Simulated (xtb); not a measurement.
**[OsNF4]− (SMILES [N]#[Os-]([F])([F])([F])[F]): GFN0-xTB**

What is the vertical singlet–triplet gap of [OsNF4]− at GFN0-xTB? 

The results are computed with xtb 6.7.1.

2 further runs of the same task are left out: 2 set aside as unsound or not needed.

## (1) The structure to begin with

[OsNF4]−: 6 atoms, total charge -1, spin state singlet. As SMILES, `[N]#[Os-]([F])([F])([F])[F]`. Geometry: a GFN2-xTB relaxation, a rough one for these elements and not checked as a minimum.

Bond lengths: Os1–N2 1.663 Å, Os1–F3 1.907 Å, Os1–F4 1.907 Å, Os1–F5 1.907 Å, Os1–F6 1.907 Å. Angles: N2–Os1–F3 105.0°, N2–Os1–F4 105.0°, N2–Os1–F5 105.0°, N2–Os1–F6 105.0°, F3–Os1–F4 86.3°, F3–Os1–F5 150.0°, F3–Os1–F6 86.1°, F4–Os1–F5 86.1°, F4–Os1–F6 150.1°, F5–Os1–F6 86.1°.

## (2) Energy and gradient at GFN0-xTB

Contents of struc.xyz:

```xyz
6
start
Os     0.000860     0.000140     0.051600
N      0.002750    -0.006490     1.714600
F      1.842060     0.012250    -0.444640
F     -0.015020     1.843840    -0.433520
F     -1.842200    -0.009850    -0.439710
F      0.011550    -1.839900    -0.448320
```

The run is started by

```bash
$ xtb struc.xyz --grad --json --gfn 0 --chrg -1 > struc.out
```

What it wrote:

```text
* xtb version 6.7.1
[...]
          :  # basis functions                  30          :
[...]
          :  # electrons                        42          :
[...]
 Zeroth order Hamiltonian       ...        0 min,  0.000 sec ( 11.862%)
[...]
         ::                     SUMMARY                     ::
         :::::::::::::::::::::::::::::::::::::::::::::::::::::
         :: total energy             -23.317101067093 Eh    ::
         :: gradient norm              0.041670872011 Eh/a0 ::
         :: HOMO-LUMO gap              1.907175022959 eV    ::
         ::.................................................::
         :: H0 energy                -21.962356360906 Eh    ::
         :: repulsion energy           0.054145612614 Eh    ::
         :: electrostat energy        -1.407220463281 Eh    ::
         :: -> Gsolv                   0.000000000000 Eh    ::
         ::    -> Gsasa                0.000000000000 Eh    ::
         ::    -> Gshift               0.000000000000 Eh    ::
         :: dispersion energy         -0.001669855519 Eh    ::
         :: short-range corr.         -0.000000000000 Eh    ::
         :: add. restraining           0.000000000000 Eh    ::
         :: total charge              -1.000000000000 e     ::
         :::::::::::::::::::::::::::::::::::::::::::::::::::::
[...]
        21        2.0000           -0.3279223              -8.9232 (HOMO)
        22                         -0.2578350              -7.0160 (LUMO)
[...]
     #   Z          covCN         q      C6AA      α(0)
     1  76 Os       3.786     0.458   353.328    37.821
     2   7 N        0.862    -0.624    37.114     8.851
     3   9 F        0.731    -0.209    11.379     3.886
     4   9 F        0.731    -0.208    11.378     3.886
     5   9 F        0.731    -0.208    11.378     3.886
     6   9 F        0.731    -0.208    11.378     3.886
[...]
     #   Z sym  total        # sym  WBO       # sym  WBO       # sym  WBO
 ---------------------------------------------------------------------------
     1  76 Os   5.092 --     2 N    2.242     4 F    0.713     3 F    0.713
                             6 F    0.713     5 F    0.712
     2   7 N    2.349 --     1 Os   2.242
     3   9 F    0.762 --     1 Os   0.713
     4   9 F    0.762 --     1 Os   0.713
     5   9 F    0.762 --     1 Os   0.712
     6   9 F    0.762 --     1 Os   0.713
 ---------------------------------------------------------------------------
[...]
          | TOTAL ENERGY              -23.317101067093 Eh   |
          | GRADIENT NORM               0.041670872011 Eh/α |
          | HOMO-LUMO GAP               1.907175022959 eV   |
           -------------------------------------------------
[...]
```

Standard error:

```text
normal termination of xtb
```

It took 0.026 s on 1 thread of Intel Xeon 6975P-C (Granite Rapids), shared host.

## (3) The triplet

Contents of .CHRG:

```
-1
```

Contents of .UHF:

```
2
```

Contents of input.xyz:

```xyz
6
F4NOs
Os     0.000860     0.000140     0.051600
N      0.002750    -0.006490     1.714600
F      1.842060     0.012250    -0.444640
F     -0.015020     1.843840    -0.433520
F     -1.842200    -0.009850    -0.439710
F      0.011550    -1.839900    -0.448320
```

The run is started by

```bash
$ xtb input.xyz --grad --json --gfn 0 > input.out 2> xtb.err
```

What it wrote:

```text
* xtb version 6.7.1
[...]
          :  # basis functions                  30          :
[...]
          :  # electrons                        42          :
[...]
 Zeroth order Hamiltonian       ...        0 min,  0.000 sec ( 13.197%)
[...]
         ::                     SUMMARY                     ::
         :::::::::::::::::::::::::::::::::::::::::::::::::::::
         :: total energy             -23.248299370284 Eh    ::
         :: gradient norm              0.253182384354 Eh/a0 ::
         :: HOMO-LUMO gap              0.001741350177 eV    ::
         ::.................................................::
         :: H0 energy                -21.893554664098 Eh    ::
         :: repulsion energy           0.054145612614 Eh    ::
         :: electrostat energy        -1.407220463281 Eh    ::
         :: -> Gsolv                   0.000000000000 Eh    ::
         ::    -> Gsasa                0.000000000000 Eh    ::
         ::    -> Gshift               0.000000000000 Eh    ::
         :: dispersion energy         -0.001669855519 Eh    ::
         :: short-range corr.         -0.000000000000 Eh    ::
         :: add. restraining           0.000000000000 Eh    ::
         :: total charge              -1.000000000000 e     ::
         :::::::::::::::::::::::::::::::::::::::::::::::::::::
[...]
        22        0.5082           -0.2578350              -7.0160 (HOMO)
        23        0.4914           -0.2577710              -7.0143 (LUMO)
[...]
     #   Z          covCN         q      C6AA      α(0)
     1  76 Os       3.786     0.458   353.328    37.821
     2   7 N        0.862    -0.624    37.114     8.851
     3   9 F        0.731    -0.209    11.379     3.886
     4   9 F        0.731    -0.208    11.378     3.886
     5   9 F        0.731    -0.208    11.378     3.886
     6   9 F        0.731    -0.208    11.378     3.886
[...]
     #   Z sym  total        # sym  WBO       # sym  WBO       # sym  WBO
 ---------------------------------------------------------------------------
     1  76 Os   4.756 --     2 N    1.741     4 F    0.754     3 F    0.754
                             6 F    0.754     5 F    0.753
     2   7 N    1.818 --     1 Os   1.741
     3   9 F    0.805 --     1 Os   0.754
     4   9 F    0.805 --     1 Os   0.754
     5   9 F    0.804 --     1 Os   0.753
     6   9 F    0.805 --     1 Os   0.754
 ---------------------------------------------------------------------------
[...]
          | TOTAL ENERGY              -23.248299370284 Eh   |
          | GRADIENT NORM               0.253182384354 Eh/α |
          | HOMO-LUMO GAP               0.001741350177 eV   |
           -------------------------------------------------
[...]
```

Standard error:

```text
normal termination of xtb
```

It took 0.03 s on 1 thread of Intel Xeon 6975P-C (Granite Rapids), shared host.

## (4) Results

At GFN0-xTB:

| quantity | value |
| --- | --- |
| singlet: total energy | -23.31710 Eh |
| singlet: HOMO energy | -8.92 eV |
| singlet: LUMO energy | -7.02 eV |
| singlet: HOMO–LUMO gap | 1.91 eV |
| singlet: dispersion energy | -4.38 kJ/mol |
| singlet: largest force on an atom | 1.703 eV/Å |
| singlet: mean polarisability (D4 model) | 62.2 bohr³ |
| triplet: total energy | -23.24830 Eh |
| triplet: HOMO energy (partly filled) | -7.02 eV |
| triplet: LUMO energy | -7.01 eV |
| triplet: dispersion energy | -4.38 kJ/mol |
| triplet: largest force on an atom | 9.847 eV/Å |
| triplet: mean polarisability (D4 model) | 62.2 bohr³ |
| vertical energy of the triplet above the singlet | 1.872 eV |

What this shows: The method runs without spin polarisation, so open shells lack the exchange term that lowers high spin: such gaps come out too high and can have the wrong sign. The largest force (singlet) is 1.70 eV/Å: the shape isn't a stationary point for this species at this level. At this shape the triplet lies 1.87 eV (181 kJ/mol) above the singlet.
